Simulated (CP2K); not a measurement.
**CH7NOSi (SMILES OCN[SiH3]): PBE0/TZV2P-MOLOPT-PBE0-GTH (core potential)**

What is the energy change on altering one bond length of CH7NOSi at PBE0/TZV2P-MOLOPT-PBE0-GTH (core potential)? 

The calculation is run with CP2K 2026.2.

4 further runs of the same task are left out: 1 that didn't finish, 3 set aside as unsound or not needed. Runs told in other sessions of the task aren't counted.

## (1) The molecule

CH7NOSi has 11 atoms, charge 0, and is taken as a singlet. As SMILES, `OCN[SiH3]`. The coordinates come from a PBE0-D4/def2-TZVP relaxation. This is one conformer, not always the lowest.

Bond lengths: O1–C2 1.405 Å, C2–N3 1.432 Å, N3–Si4 1.720 Å, O1–H5 0.962 Å, C2–H6 1.095 Å, C2–H7 1.100 Å, N3–H8 1.009 Å, Si4–H9 1.487 Å, Si4–H10 1.492 Å, Si4–H11 1.485 Å. Some angles: O1–C2–N3 112.6°, C2–N3–Si4 124.6°, O1–C2–H6 104.7°, O1–C2–H7 111.2°, N3–C2–H6 112.6°, N3–C2–H7 107.8°, C2–O1–H5 107.2°, C2–N3–H8 113.6°, Si4–N3–H8 119.4°, N3–Si4–H9 108.0°.

## (2) The energy at PBE0/TZV2P-MOLOPT-PBE0-GTH (core potential)

Input file gas.inp:

```
&GLOBAL
  PROJECT_NAME gas
  RUN_TYPE ENERGY
  PRINT_LEVEL MEDIUM
&END GLOBAL
&FORCE_EVAL
  METHOD QS
  &DFT
    BASIS_SET_FILE_NAME BASIS_MOLOPT_UZH
    BASIS_SET_FILE_NAME BASIS_ADMM_UZH
    POTENTIAL_FILE_NAME POTENTIAL_UZH
    &QS
      METHOD GPW
      EPS_DEFAULT 1.0E-10
    &END QS
    &MGRID
      CUTOFF 400
      REL_CUTOFF 50
      NGRIDS 4
    &END MGRID
    &POISSON
      PERIODIC NONE
      POISSON_SOLVER MULTIPOLE
    &END POISSON
    &SCF
      SCF_GUESS ATOMIC
      EPS_SCF 1.0E-06
      MAX_SCF 100
      ADDED_MOS 10
      &DIAGONALIZATION
        ALGORITHM STANDARD
      &END DIAGONALIZATION
      &MIXING
        METHOD DIRECT_P_MIXING
        ALPHA 0.4
      &END MIXING
    &END SCF
    &XC
      &XC_FUNCTIONAL
        &PBE
          SCALE_X 0.75
          SCALE_C 1.0
        &END PBE
      &END XC_FUNCTIONAL
      &HF
        FRACTION 0.25
        &SCREENING
          EPS_SCHWARZ 1.0E-09
        &END SCREENING
        &MEMORY
          MAX_MEMORY 1050
        &END MEMORY
      &END HF
    &END XC
    &AUXILIARY_DENSITY_MATRIX_METHOD
      ADMM_TYPE ADMMS
      EXCH_CORRECTION_FUNC PBEX
    &END AUXILIARY_DENSITY_MATRIX_METHOD
    &PRINT
      &MOMENTS
        PERIODIC F
        REFERENCE COM
        MAX_MOMENT 1
      &END MOMENTS
      &MO ON
        ENERGIES T
        OCCUPATION_NUMBERS T
        NDIGITS 6
        &EACH
          QS_SCF 0
        &END EACH
        ADD_LAST NUMERIC
      &END MO
      &HIRSHFELD OFF
      &END HIRSHFELD
    &END PRINT
  &END DFT
  &SUBSYS
    &CELL
      ABC 10.9 11.5 10.4
      PERIODIC NONE
    &END CELL
    &COORD
      O     -1.208000     1.808500    -0.668400
      C     -0.009800     1.197800    -0.260600
      N      0.021500    -0.204300    -0.552200
      Si     0.472500    -1.425900     0.571200
      H     -1.930700     1.291100    -0.299300
      H      0.776900     1.753100    -0.781300
      H      0.150800     1.320600     0.820400
      H      0.033200    -0.410500    -1.539700
      H     -0.212700    -1.140500     1.860100
      H      1.934400    -1.515500     0.858100
      H      0.037100    -2.731600     0.012700
    &END COORD
    &TOPOLOGY
      &CENTER_COORDINATES
      &END CENTER_COORDINATES
    &END TOPOLOGY
    &KIND O
      BASIS_SET ORB TZV2P-MOLOPT-PBE0-GTH-q6
      BASIS_SET AUX_FIT admm-tzp-q6
      POTENTIAL GTH-PBE0-q6
    &END KIND
    &KIND C
      BASIS_SET ORB TZV2P-MOLOPT-PBE0-GTH-q4
      BASIS_SET AUX_FIT admm-tzp-q4
      POTENTIAL GTH-PBE0-q4
    &END KIND
    &KIND N
      BASIS_SET ORB TZV2P-MOLOPT-PBE0-GTH-q5
      BASIS_SET AUX_FIT admm-tzp-q5
      POTENTIAL GTH-PBE0-q5
    &END KIND
    &KIND Si
      BASIS_SET ORB TZV2P-MOLOPT-PBE0-GTH-q4
      BASIS_SET AUX_FIT admm-tzp-q4
      POTENTIAL GTH-PBE0-q4
    &END KIND
    &KIND H
      BASIS_SET ORB TZV2P-MOLOPT-PBE0-GTH-q1
      BASIS_SET AUX_FIT admm-tzp-q1
      POTENTIAL GTH-PBE0-q1
    &END KIND
  &END SUBSYS
&END FORCE_EVAL
```

The run is started by

```bash
OMP_NUM_THREADS=1 cp2k.psmp -i gas.inp -o gas.out
```

Log:

```text
CP2K| version string:                                       CP2K version 2026.2
[...]
 GLOBAL| Method name                                                        CP2K
[...]
 GLOBAL| Run type                                                         ENERGY
[...]
 DFT| Spin restricted Kohn-Sham (RKS) calculation                            RKS
 DFT| Multiplicity                                                             1
[...]
 DFT| Charge                                                                   0
[...]
 FUNCTIONAL| PBE:
 QS| Method:                                                                 GPW
[...]
 QS| Density cutoff [a.u.]:                                                200.0
[...]
 QS| Relative density cutoff [a.u.]:                                        25.0
[...]
                             - Atoms:                                         11
[...]
                             - Spherical basis functions:                    214
[...]
 Number of electrons:                                                         26
[...]
     1 P_Mix/Diag. 0.40E+00   14.2     1.85682068       -37.3094788726 -3.73E+01
[...]
    15 DIIS/Diag.  0.90E-06    9.4     0.00000077       -39.7355212640 -9.80E-12
  *** SCF run converged in    15 steps ***
[...]
  Overlap energy of the core charge distribution:               0.00000078074023
  Self energy of the core charge distribution:                -99.22931109246598
  Core Hamiltonian energy:                                     29.09564147408242
  Hartree energy:                                              41.93544732174016
  Exchange-correlation energy:                                 -8.87766597423991
  Hartree-Fock Exchange energy:                                -2.65963377380775
  Total energy:                                               -39.73552126395084
[...]
                     Mulliken Population Analysis
 #  Atom  Element  Kind  Atomic population                           Net charge
       1     O        1          6.254160                             -0.254160
       2     C        2          3.886559                              0.113441
       3     N        3          5.334053                             -0.334053
       4     Si       4          3.616155                              0.383845
       5     H        5          0.877136                              0.122864
       6     H        5          0.945562                              0.054438
       7     H        5          0.963533                              0.036467
       8     H        5          0.901351                              0.098649
       9     H        5          1.075741                             -0.075741
      10     H        5          1.077856                             -0.077856
      11     H        5          1.067894                             -0.067894
 # Total charge                             26.000000                 -0.000000
[...]
  Dipole moment [Debye]
    X=  0.2186496E+00 Y= -0.8567430E+00 Z=  0.6313458E-01  Total=      0.8864549
 ENERGY| Total FORCE_EVAL ( QS ) energy [hartree]            -39.735521263950844
[...]
```

Wall time 2.5 min (1 thread of Intel Xeon Platinum 8175M at 2.50GHz (Skylake/Cascade Lake), shared host); peak memory 1.2 GiB.

## (3) The distorted shape, same level

Input file run.inp:

```
&GLOBAL
   PROJECT_NAME run
   RUN_TYPE ENERGY
   PRINT_LEVEL MEDIUM
&END GLOBAL

&FORCE_EVAL
   METHOD QUICKSTEP
   &DFT
      BASIS_SET_FILE_NAME BASIS_MOLOPT_UZH
      BASIS_SET_FILE_NAME BASIS_ADMM_UZH
      POTENTIAL_FILE_NAME POTENTIAL_UZH
      &QS
         METHOD GPW
         EPS_DEFAULT 1.0E-10
      &END QS
      &MGRID
         CUTOFF 400
         REL_CUTOFF 50
         NGRIDS 4
      &END MGRID
      &POISSON
         PERIODIC NONE
         POISSON_SOLVER MULTIPOLE
      &END POISSON
      &SCF
         SCF_GUESS ATOMIC
         EPS_SCF 1.0E-06
         MAX_SCF 100
         ADDED_MOS 3
         &DIAGONALIZATION
            ALGORITHM STANDARD
         &END DIAGONALIZATION
         &MIXING
            METHOD DIRECT_P_MIXING
            ALPHA 0.4
         &END MIXING
      &END SCF
      &XC
         &XC_FUNCTIONAL
            &PBE
               SCALE_X 0.75
               SCALE_C 1.0
            &END PBE
         &END XC_FUNCTIONAL
         &HF
            FRACTION 0.25
            &SCREENING
               EPS_SCHWARZ 1.0E-09
            &END SCREENING
            &MEMORY
               MAX_MEMORY 1050
            &END MEMORY
         &END HF
      &END XC
      &AUXILIARY_DENSITY_MATRIX_METHOD
         ADMM_TYPE ADMMS
         EXCH_CORRECTION_FUNC PBEX
      &END AUXILIARY_DENSITY_MATRIX_METHOD
      &PRINT
         &MOMENTS
            PERIODIC F
            REFERENCE COM
            MAX_MOMENT 1
         &END MOMENTS
         &MO ON
            ENERGIES T
            OCCUPATION_NUMBERS T
            NDIGITS 6
            &EACH
               QS_SCF 0
            &END EACH
            ADD_LAST NUMERIC
         &END MO
         &HIRSHFELD OFF
         &END HIRSHFELD
      &END PRINT
   &END DFT
   &SUBSYS
      &CELL
         ABC 10.9 11.5 10.9
         PERIODIC NONE
      &END CELL
      &COORD
         O     -1.213850     1.911600    -0.174650
         C     -0.015650     1.300900     0.233150
         N      0.015650    -0.101200    -0.058450
         Si     0.466650    -1.322800     1.064950
         H     -1.936550     1.394200     0.194450
         H      0.771050     1.856200    -0.287550
         H      0.144950     1.423700     1.314150
         H      0.033200    -0.410500    -1.539700
         H     -0.218550    -1.037400     2.353850
         H      1.928550    -1.412400     1.351850
         H      0.031250    -2.628500     0.506450
      &END COORD
      &TOPOLOGY
         &CENTER_COORDINATES
         &END CENTER_COORDINATES
      &END TOPOLOGY
      &KIND O
         BASIS_SET ORB TZV2P-MOLOPT-PBE0-GTH-q6
         BASIS_SET AUX_FIT admm-tzp-q6
         POTENTIAL GTH-PBE0-q6
      &END KIND
      &KIND C
         BASIS_SET ORB TZV2P-MOLOPT-PBE0-GTH-q4
         BASIS_SET AUX_FIT admm-tzp-q4
         POTENTIAL GTH-PBE0-q4
      &END KIND
      &KIND N
         BASIS_SET ORB TZV2P-MOLOPT-PBE0-GTH-q5
         BASIS_SET AUX_FIT admm-tzp-q5
         POTENTIAL GTH-PBE0-q5
      &END KIND
      &KIND Si
         BASIS_SET ORB TZV2P-MOLOPT-PBE0-GTH-q4
         BASIS_SET AUX_FIT admm-tzp-q4
         POTENTIAL GTH-PBE0-q4
      &END KIND
      &KIND H
         BASIS_SET ORB TZV2P-MOLOPT-PBE0-GTH-q1
         BASIS_SET AUX_FIT admm-tzp-q1
         POTENTIAL GTH-PBE0-q1
      &END KIND
   &END SUBSYS
&END FORCE_EVAL
```

The run is started by

```bash
OMP_NUM_THREADS=1 cp2k.psmp -i run.inp -o run.out
```

Log:

```text
CP2K| version string:                                       CP2K version 2026.2
[...]
 GLOBAL| Method name                                                        CP2K
[...]
 GLOBAL| Run type                                                         ENERGY
[...]
 DFT| Spin restricted Kohn-Sham (RKS) calculation                            RKS
 DFT| Multiplicity                                                             1
[...]
 DFT| Charge                                                                   0
[...]
 FUNCTIONAL| PBE:
 QS| Method:                                                                 GPW
[...]
 QS| Density cutoff [a.u.]:                                                200.0
[...]
 QS| Relative density cutoff [a.u.]:                                        25.0
[...]
                             - Atoms:                                         11
[...]
                             - Spherical basis functions:                    214
[...]
 Number of electrons:                                                         26
[...]
     1 P_Mix/Diag. 0.40E+00   12.2     1.81324467       -37.4274327424 -3.74E+01
[...]
    16 DIIS/Diag.  0.85E-06   11.4     0.00000063       -39.6505500859 -7.11E-13
  *** SCF run converged in    16 steps ***
[...]
  Overlap energy of the core charge distribution:               0.00000067130847
  Self energy of the core charge distribution:                -99.22931109246598
  Core Hamiltonian energy:                                     28.70277320281314
  Hartree energy:                                              42.25970659928263
  Exchange-correlation energy:                                 -8.76712900982166
  Hartree-Fock Exchange energy:                                -2.61659045696987
  Total energy:                                               -39.65055008585328
[...]
                     Mulliken Population Analysis
 #  Atom  Element  Kind  Atomic population                           Net charge
       1     O        1          6.248798                             -0.248798
       2     C        2          3.873409                              0.126591
       3     N        3          5.456644                             -0.456644
       4     Si       4          3.628687                              0.371313
       5     H        5          0.876143                              0.123857
       6     H        5          0.940874                              0.059126
       7     H        5          0.955358                              0.044642
       8     H        5          0.799722                              0.200278
       9     H        5          1.074603                             -0.074603
      10     H        5          1.078852                             -0.078852
      11     H        5          1.066909                             -0.066909
 # Total charge                             26.000000                 -0.000000
[...]
  Dipole moment [Debye]
    X=  0.2081399E+00 Y= -0.7542433E+00 Z= -0.3345715E-01  Total=      0.7831504
 ENERGY| Total FORCE_EVAL ( QS ) energy [hartree]            -39.650550085853276
[...]
```

Wall time 2.6 min (1 thread of Intel Xeon Platinum 8175M at 2.50GHz (Skylake/Cascade Lake), shared host); peak memory 1.3 GiB.

## (4) What came out

Level: PBE0/TZV2P-MOLOPT-PBE0-GTH (core potential).

| quantity | value |
| --- | --- |
| first shape: total energy | -39.73552 Eh |
| first shape: dipole moment | 0.89 D |
| first shape: HOMO energy | -7.21 eV |
| first shape: LUMO energy | 0.50 eV |
| first shape: HOMO–LUMO gap | 7.71 eV |
| distorted shape: total energy | -39.65055 Eh |
| distorted shape: dipole moment | 0.78 D |
| distorted shape: HOMO energy | -7.07 eV |
| distorted shape: LUMO energy | -1.44 eV |
| distorted shape: HOMO–LUMO gap | 5.63 eV |
| energy change with the N3–H8 bond stretched from 1.009 to 1.513 Å | 2.312 eV |

**Reading.** With the N3–H8 bond stretched from 1.009 to 1.513 Å the energy rises by 2.31 eV (223 kJ/mol).
